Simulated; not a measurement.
# BiClO4: the cost of one run

Program: an electronic-structure code. Level of theory: reference: DFT r2SCAN, plane waves, PAW, scalar-relativistic, no spin polarisation. These are calculated values, not measurements.

1 further run of the same task is left out (for a known fault of the program).

### 1 Starting point

It takes space group F-43m (No. 216, cubic). The conventional cell has a = 7.300 Å, b = 7.300 Å, c = 7.300 Å, α = 90.00°, β = 90.00°, γ = 90.00°. Bi (site symmetry -43m) has 12 O at 3.02 Å as nearest neighbours. Cl (site symmetry -43m) is surrounded by 4 O at 1.61 Å. O (site symmetry 3m) is surrounded by 1 Cl at 1.61 Å.

Structure file:

```
Bi Cl O
1.0
     0.00000    3.65009    3.65009
     3.65009    0.00000    3.65009
     3.65009    3.65009    0.00000
Bi Cl O
1 1 4
Cartesian
  3.6501 3.6501 3.6501
  0.0000 0.0000 0.0000
  0.9271 0.9271 0.9271
  0.9271 2.7230 2.7230
  2.7230 2.7230 0.9271
  2.7230 0.9271 2.7230
```

### 2 Baseline

input.yaml reads:

```yaml
crystal:
  lattice:
    - [0.0, 3.650089, 3.650089]
    - [3.650089, 0.0, 3.650089]
    - [3.650089, 3.650089, 0.0]
  atoms:
    - { symbol: Bi, position: [0.5, 0.5, 0.5] }
    - { symbol: Cl, position: [0.0, 0.0, 0.0] }
    - { symbol: O, position: [0.127, 0.127, 0.127] }
    - { symbol: O, position: [0.619, 0.127, 0.127] }
    - { symbol: O, position: [0.127, 0.127, 0.619] }
    - { symbol: O, position: [0.127, 0.619, 0.127] }
  symmetry: { tolerance: 0.0003 }
kpoints:
  mp_grid: { grid: [4, 4, 4], shift: [0, 0, 0] }
magnetization:
  spin_polarized: false
scf:
  occupations: { method: methfessel_paxton, width: 0.1842 }
hamiltonian:
  pseudopotentials: { kind: paw }
  xc: r2scan
basis:
  ecutwfc: 500
output:
  forces: true
  stress: true
  eigenvalues: true
```

Command:

```sh
dft run input.yaml --threads 1 --pin off --max-ram 2560MiB --backend cpu --events-out ev --progress --plain --runs-dir out
```

Q: Estimate wall time and peak memory on 1 thread of Intel Xeon Platinum 8488C (Sapphire Rapids), shared host.

About 7 s, with a peak of 0.62 GiB.
